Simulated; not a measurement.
# LiAu6: a closer look at a trial structure, part 2 of 3

The task, for LiAu6: compute bands, density of states and charges, tighten the relaxation, compute its phonons and see how the gap depends on the functional.

DFT PBE, scalar-relativistic, plane waves, PAW.

## Step 5: Force constants and dispersion

input.yaml reads:

```yaml
crystal:
  lattice:
    - [0.0, 4.0198631, 4.0198631]
    - [4.0198631, 0.0, 4.0198631]
    - [4.0198631, 4.0198631, 0.0]
  atoms:
    - { symbol: Li, position: [0.0, 0.0, 0.0] }
    - { symbol: Au, position: [0.5, 0.5, 0.0] }
    - { symbol: Au, position: [0.5, 0.0, 0.5] }
    - { symbol: Au, position: [0.0, 0.0, 0.5] }
    - { symbol: Au, position: [0.0, 0.5, 0.0] }
    - { symbol: Au, position: [0.0, 0.5, 0.5] }
    - { symbol: Au, position: [0.5, 0.0, 0.0] }
basis:
  ecutwfc: 420
kpoints:
  mp_grid: { grid: [8, 8, 8] }
hamiltonian:
  xc: pbe
scf:
  occupations: { method: fermi_dirac, width: 0.15 }
output:
  eigenvalues: true
phonons:
  method: dfpt
  eigenvectors: true
  qmesh: [2, 2, 2]
  temperatures: { t_max: 1000, t_step: 100 }
  qpath:
    path:
      - [[0.0, 0.0, 0.0], [0.5, 0.0, 0.5], [0.625, 0.25, 0.625]]
      - [[0.375, 0.375, 0.75], [0.0, 0.0, 0.0], [0.5, 0.5, 0.5], [0.5, 0.25, 0.75], [0.5, 0.0, 0.5]]
    npoints: 8
```

Run with:

```
$ dft run input.yaml --threads 4 --pin off --max-ram 8192MiB --backend cpu --events-out ev --progress --plain --runs-dir out
```

The log of the run:

```text
Warning: RAYON_NUM_THREADS=4 ignored (pool sized by the plan → 4); use --threads N
band count auto-derived: 72 (N_el = 117.0; filled up to band 59; 71 by the electrons, moments and atoms)
Engine: dft, aarch64-unknown-linux-gnu
Pseudopotentials: kind: paw
Pseudopotential: Li, paw, valence charge 3, recommended cutoff 420 eV (normal), Li.paw
Pseudopotential: Au, paw, valence charge 19, recommended cutoff 420 eV (normal), Au.paw
Functional definition: PBE
  parameter kappa = 0.804
  parameter beta = 0.06672455060314922
  exchange = pbe_x(kappa = kappa, mu = beta*pi^2/3)
  correlation = pbe_c(beta = beta)
Crystal: 7 atoms, lattice volume = 129.916 Å³
Basis set: ecut = 420 eV, 2637 PW (Γ), exchange–correlation on 80×80×80 points (8 copies of the dense FFT grid, shifted against one another)
Bands: 72, of which v1, the nominal top of the filled ones, is band 59 counted from 1 (58 counted from 0)
Symmetry: 48 space group operations
k-points: 29 of 512
Non-local potential: Li, projectors of the file, l = 0: 3, l = 1: 2, l = 2: 1
Non-local potential: Au, projectors of the file, l = 0: 3, l = 1: 2, l = 2: 2, l = 3: 1
PAW form: soft (Blöchl's): semilocal exchange-correlation on the pseudo side does not see the compensation charge
PAW one-centre angular grid: Li, 110 points (default); XC on 64 Gauss nodes
PAW one-centre angular grid: Au, 590 points (default); XC on 64 Gauss nodes
Initial density: superposition of atomic densities (neutral atoms: chi_scale 0, normalization atom), corrected by the library's trained network
Initial wavefunctions: pseudopotential atomic-orbital guess
Functional: x = pbe(κ = 0.804, μ = 0.2195149727645171), c = pbe(β = 0.06672455060314922)
SCF iter   1: F=—  HF=-79101.988832 eV  |F-HF|=—  |Δ(HF+E_count)|=         —  Δρ=1.30e-3  dr2=6.60e-4  ethr=1.77e-3  ⟨swp⟩=5.4  Hψ=7174  notcnv=0  defer=69
preconditioner: auto → LDOS  [metal: Δε(μ)=0.215 eV  Ē_g=10.130 eV  σ=0.150 eV  W_gap=0.34  n_scr=50 (ndim 8)  ℏωp=26.7 eV  f_vac=0.036  D(μ)=1.44/eV (n_scr^D=8)  β→1.0]
SCF iter   2: F=—  HF=-79101.993015 eV  |F-HF|=—  |Δ(HF+E_count)|=   4.18e-3  Δρ=3.89e-4  dr2=1.66e-4  ethr=5.64e-7  ⟨swp⟩=2.9  Hψ=4811  notcnv=0  defer=75
SCF iter   3: F=—  HF=-79101.993035 eV  |F-HF|=—  |Δ(HF+E_count)|=   2.02e-5  Δρ=2.66e-4  dr2=9.02e-5  ethr=1.42e-7  ⟨swp⟩=2.0  Hψ=3684  notcnv=0  defer=75
SCF iter   4: F=—  HF=-79101.993022 eV  |F-HF|=—  |Δ(HF+E_count)|=   1.29e-5  Δρ=1.09e-4  dr2=1.48e-5  ethr=7.71e-8  ⟨swp⟩=2.3  Hψ=2869  notcnv=0  defer=75
SCF iter   5: F=—  HF=-79101.993021 eV  |F-HF|=—  |Δ(HF+E_count)|=   1.29e-6  Δρ=2.21e-5  dr2=6.02e-7  ethr=1.26e-8  ⟨swp⟩=2.2  Hψ=3099  notcnv=0  defer=75
SCF iter   6: F=—  HF=-79101.993011 eV  |F-HF|=—  |Δ(HF+E_count)|=   1.01e-5  Δρ=2.26e-6  dr2=6.14e-9  ethr=5.15e-10  ⟨swp⟩=2.0  Hψ=3239  notcnv=0  defer=75
SCF iter   7: F=—  HF=-79101.993011 eV  |F-HF|=—  |Δ(HF+E_count)|=   1.19e-9  Δρ=2.03e-7  dr2=6.16e-11  ethr=5.25e-12  ⟨swp⟩=2.0  Hψ=3565  notcnv=0  defer=75
SCF iter   8: F=-79101.993011 eV  HF=-79101.993011 eV  |F-HF|=1.46e-11  |Δ(HF+E_count)|=  7.28e-11  Δρ=4.13e-8  dr2=1.47e-12  ethr=1.00e-12  ⟨swp⟩=12.3  Hψ=11570  notcnv=0
SCF 1 converged in 8 iterations: F = -79101.993011 eV  dr2 = 1.47e-12
phonons: the bands overlap, so this run is a metal and interpolates without the dipole-dipole term. If the crystal is really an insulator or semiconductor, its LO-TO splitting is missing
NSCF: frozen V_eff on 29 k-points
NSCF: frozen V_eff on 150 k-points
DFPT response loops at q = (0, 0, 0) (fractional): preconditioner auto → Kerker (q_TF=auto, 2.681 Å⁻¹) (partly filled bands, converged f_vac=0.038); β = 1.00, the filter's whole step (`scf.mixing.beta` (0.50) is not read by the response loops under this deck's `scf.mixing.preconditioner`; to damp them name `kerker` or `kerker_dos`, under which they read `scf.mixing.beta`, and type it under 1.00, their step now; both keys bind the ground state too); Broyden in place of MSR1
NSCF: frozen V_eff on 520 k-points
DFPT response loops at q = (0, 0, -0.5) (fractional): mixed as the last ones told, above
NSCF: frozen V_eff on 520 k-points
DFPT response loops at q = (0, -0.5, -0.5) (fractional): mixed as the last ones told, above
SCF converged after 8 iterations
Free energy (F): -79101.993011 eV
Harris-Foulkes:  -79101.993011 eV  (|F-HF|=1.46e-11)
Internal energy: -79101.879851 eV  (E = F + TS)
E sigma→0 (E₀):  -79101.936431 eV
Entropy (-TS):   -0.113160 eV (-16.166 meV/atom)
Fermi energy:    15.751867 eV
--- Per-component energies (eV) ---
  E_band       = -1818.598007
  E_kinetic    = 3647.638089
  E_local      = -13168.916982  (includes V_loc(G=0)·N_el)
  E_nonlocal   = 408.168914
  E_hartree    = 5569.569850
  E_xc         = -1378.168076
  E_vxc        = -1664.175715  (∫ρ·V_xc dr)
  E_paw        = -58259.569453  (= ΣΔE_a)
  E_vpaw       = -2180.460816  (= ΣTr[D̂ρ^β])
  E_aug_tail   = 0.008667  (compensation charges beyond the density's cutoff)
  E_ewald      = -15920.610859
  E_smearing   = -0.113160  (= −TS)
  E_closure    = -0.000000  (closes the sum)
  Σ components = -79101.993011   (vs F -79101.993011, Δ=0.00e0)
--- Band table (eV; the first three rows and the last of 29) ---
  k-point 0: bands = ["-89.5381", "-89.5279", "-89.5279", "-89.5279", "-89.5229", "-89.5229", "-41.1721", "-41.0936", "-41.0936", "-41.0936", "-41.0181", "-41.0181", "-41.0181", "-40.9564", "-40.9564", "-40.9564", "-40.9486", "-40.9486", "-40.8815", "-40.8815", "-40.8815", "-40.8432", "-40.8432", "-40.8432", "-29.9715", "7.0337", "9.2804", "9.2804", "9.2804", "9.3005", "9.8017", "9.8017", "9.8017", "10.0890", "10.1859", "10.1859", "11.2385", "11.2385", "11.2385", "12.3682", "12.3682", "12.3682", "12.6310", "12.6310", "12.6310", "13.0067", "13.0067", "13.4028", "13.4028", "14.1553", "14.1633", "14.1633", "14.1633", "14.4905", "14.4905", "14.4905", "15.0960", "15.9135", "15.9135", "15.9135", "18.1858", "18.1858", "18.1858", "18.6814", "18.6814", "18.6814", "21.6658", "21.6658", "23.8673", "25.8295", "26.5217", "26.5217"]
  k-point 1: bands = ["-89.5377", "-89.5283", "-89.5278", "-89.5278", "-89.5231", "-89.5231", "-41.1665", "-41.0943", "-41.0883", "-41.0883", "-41.0175", "-41.0152", "-41.0152", "-40.9588", "-40.9588", "-40.9552", "-40.9512", "-40.9512", "-40.8871", "-40.8821", "-40.8821", "-40.8458", "-40.8458", "-40.8444", "-29.9715", "7.1601", "9.2529", "9.3772", "9.3885", "9.3885", "9.8287", "9.8703", "9.8703", "10.1562", "10.2414", "10.2414", "11.2217", "11.2217", "11.3285", "12.1504", "12.3741", "12.3741", "12.4908", "12.6414", "12.6414", "12.9387", "12.9387", "13.3536", "13.3536", "13.8253", "13.8253", "14.0517", "14.1697", "14.2072", "14.2072", "14.4289", "14.5389", "15.8712", "16.2225", "16.2225", "17.9888", "17.9888", "18.0514", "18.9043", "18.9043", "19.7366", "22.2050", "22.2050", "23.9847", "25.9392", "26.3642", "26.5175"]
  k-point 2: bands = ["-89.5366", "-89.5294", "-89.5272", "-89.5272", "-89.5237", "-89.5237", "-41.1516", "-41.0967", "-41.0736", "-41.0736", "-41.0158", "-41.0076", "-41.0076", "-40.9681", "-40.9681", "-40.9566", "-40.9566", "-40.9521", "-40.9018", "-40.8835", "-40.8835", "-40.8523", "-40.8523", "-40.8475", "-29.9714", "7.5207", "9.1590", "9.6025", "9.6884", "9.6884", "9.9196", "10.0426", "10.0426", "10.3494", "10.4266", "10.4266", "11.1832", "11.1832", "11.5922", "11.6275", "12.1392", "12.3610", "12.3610", "12.6534", "12.6534", "12.7200", "12.7200", "13.1789", "13.1789", "13.2452", "13.3255", "13.3255", "13.5299", "13.5299", "13.6849", "14.1880", "14.3537", "16.3028", "16.6805", "16.6805", "17.7257", "17.7257", "17.9400", "19.5208", "19.5208", "21.4144", "23.3564", "23.3564", "24.3271", "25.5230", "25.5230", "25.7428"]
  k-point 28: bands = ["-89.5315", "-89.5315", "-89.5280", "-89.5280", "-89.5244", "-89.5244", "-41.0844", "-41.0844", "-41.0533", "-41.0378", "-41.0361", "-41.0017", "-41.0011", "-41.0011", "-40.9604", "-40.9604", "-40.9590", "-40.9553", "-40.9312", "-40.8857", "-40.8857", "-40.8845", "-40.8806", "-40.8490", "-29.9711", "9.2045", "9.2045", "10.1867", "10.2545", "10.3723", "10.4039", "10.4583", "10.4583", "10.9279", "10.9279", "11.0070", "11.1267", "11.1267", "11.3277", "11.5098", "11.5862", "11.6139", "11.6212", "11.8478", "11.8478", "12.0260", "12.1761", "12.5389", "12.5389", "12.7515", "12.7515", "12.9730", "12.9730", "13.4219", "13.4219", "13.6477", "13.7150", "13.9602", "13.9621", "17.7709", "17.7709", "19.4824", "19.8500", "22.8108", "23.3829", "23.5138", "23.5138", "24.2671", "24.6228", "24.6228", "24.7430", "27.0395"]
--- Phonons (Γ-DFPT): 3 representative perturbations + reference (Σ response iterations 11) ---
  ASR residual: 3.750e-4 → 0.000e0 eV/Å²; symmetrization residual: 5.163e-7 eV/Å²
  ASR residual per site (eV/Å²): 9.38e-6 3.75e-4 3.75e-4 3.75e-4 3.75e-4 3.75e-4 3.75e-4
  Γ frequencies (cm⁻¹): 0.00 0.00 0.00 37.18 37.18 37.18 81.81 81.81 84.78 84.78 84.78 110.94 110.94 110.94 144.82 144.82 144.82 181.70 284.01 284.01 284.01
--- Phonons (arbitrary-q DFPT): 3 irreducible q on the 2×2×2 mesh ---
  q = [0.0000, 0.0000, 0.0000] (star 1, of the zone-centre solve; hermiticity 9.64e-8, symmetrization 1.66e-12): -0.00 -0.00 0.00 37.18 37.18 37.18 81.81 81.81 84.78 84.78 84.78 110.94 110.94 110.94 144.82 144.82 144.82 181.70 284.01 284.01 284.01
  q = [0.0000, 0.0000, -0.5000] (star 4, 5 solved perturbations in 970 linear systems a pass and spin channel, the states on 260 of 512 k-point pairs; hermiticity 1.96e-7, symmetrization 1.80e-12): 37.49 37.49 44.85 44.85 56.69 68.62 85.70 85.70 89.24 89.24 90.22 99.39 115.55 115.55 116.04 116.04 158.42 159.95 288.73 288.73 310.13
  q = [0.0000, -0.5000, -0.5000] (star 3, 7 solved perturbations in 849 linear systems a pass and spin channel, the states on 260 of 512 k-point pairs; hermiticity 1.26e-7, symmetrization 1.45e-12): 36.11 52.52 52.52 72.19 72.19 75.34 77.36 77.36 79.16 81.02 81.02 92.94 113.54 119.48 122.87 133.93 133.93 156.00 294.00 294.00 310.14
  sum rule: each row above includes the acoustic sum rule's correction from the zone centre's row sums; it moved no ω² by more than (0.72 cm⁻¹)²
  mesh force constants: q→R imaginary residual 1.88e-18; ASR residual 3.750e-4 → 0.000e0 eV/Å²; symmetrization residual 1.421e-14 eV/Å²
  interpolated dispersion: 50 rows × 21 modes
  density of states and harmonic sums: on the 14×14×14 q-mesh, interpolated from the force constants of a 2×2×2 supercell (no non-analytic term)
  largest difference from the sums on the solved wave vectors: F 1.05e-1 eV, S 1.37e-4 and C_V 3.22e-5 eV/K
  zero-point energy: 0.154835 eV/cell   skipped modes (ω ≤ 0): 3   left out of the sums: 5.21e-5 of the cell's modes: C_V's classical limit lies that fraction below 3 k_B per atom; for a crystal, a wire or a layer, F and S can be off by more, and a phonons.interpolated_qmesh denser along its periods is the remedy for the sampling
```

Run time: 22 min. Hardware: 4 threads of Arm Neoverse N1, shared host; peak memory 4.4 GiB.

Frequencies at the path's corners, from the force constants of the 2×2×2 mesh (cm⁻¹):

```
point                                                                frequencies
    X    36 52 52 72 72 75 77 77 79 81 81 93 114 120 123 134 134 156 294 294 310
    U   41 52 59 61 64 67 68 78 80 87 99 100 113 114 121 126 146 153 292 300 306
    K   41 52 59 61 64 67 68 78 80 87 99 100 113 114 121 126 146 153 292 300 306
    L    38 38 45 45 57 69 86 86 89 89 90 99 116 116 116 116 158 160 289 289 310
    W  45 56 58 58 59 67 76 76 80 81 104 105 105 113 125 127 148 148 294 302 302
```

Phonon density of states in bins of 10 cm⁻¹:

(bin centre (cm⁻¹), share of modes (%)): (5, 0.0), (15, 0.3), (25, 1.0), (35, 4.1), (45, 8.7), (55, 8.1), (65, 4.6), (75, 8.9), (85, 11.1), (95, 6.1), (105, 7.7), (115, 7.7), (125, 4.1), (135, 3.4), (145, 3.7), (155, 3.5), (165, 1.7), (175, 0.8), (185, 0.0), (195, 0.0), (205, 0.0), (215, 0.0), (225, 0.0), (235, 0.0), (245, 0.0), (255, 0.0), (265, 0.0), (275, 0.0), (285, 3.5), (295, 6.6), (305, 4.2), (315, 0.0)

Harmonic thermodynamics from phthermo.tsv, per atom:

| T (K) | F_vib (meV) | S (k_B) | C_V (k_B) |
| --- | --- | --- | --- |
| 0 | 22.1 | 0.00 | 0.00 |
| 100 | 13.1 | 2.38 | 2.33 |
| 200 | -15.8 | 4.17 | 2.77 |
| 300 | -56.9 | 5.32 | 2.89 |
| 400 | -106.5 | 6.16 | 2.94 |
| 500 | -162.5 | 6.81 | 2.96 |
| 600 | -223.6 | 7.35 | 2.97 |
| 700 | -289.0 | 7.81 | 2.98 |
| 800 | -358.1 | 8.21 | 2.98 |
| 900 | -430.4 | 8.56 | 2.99 |
| 1000 | -505.5 | 8.88 | 2.99 |

(Continued in part 3 of 3.)
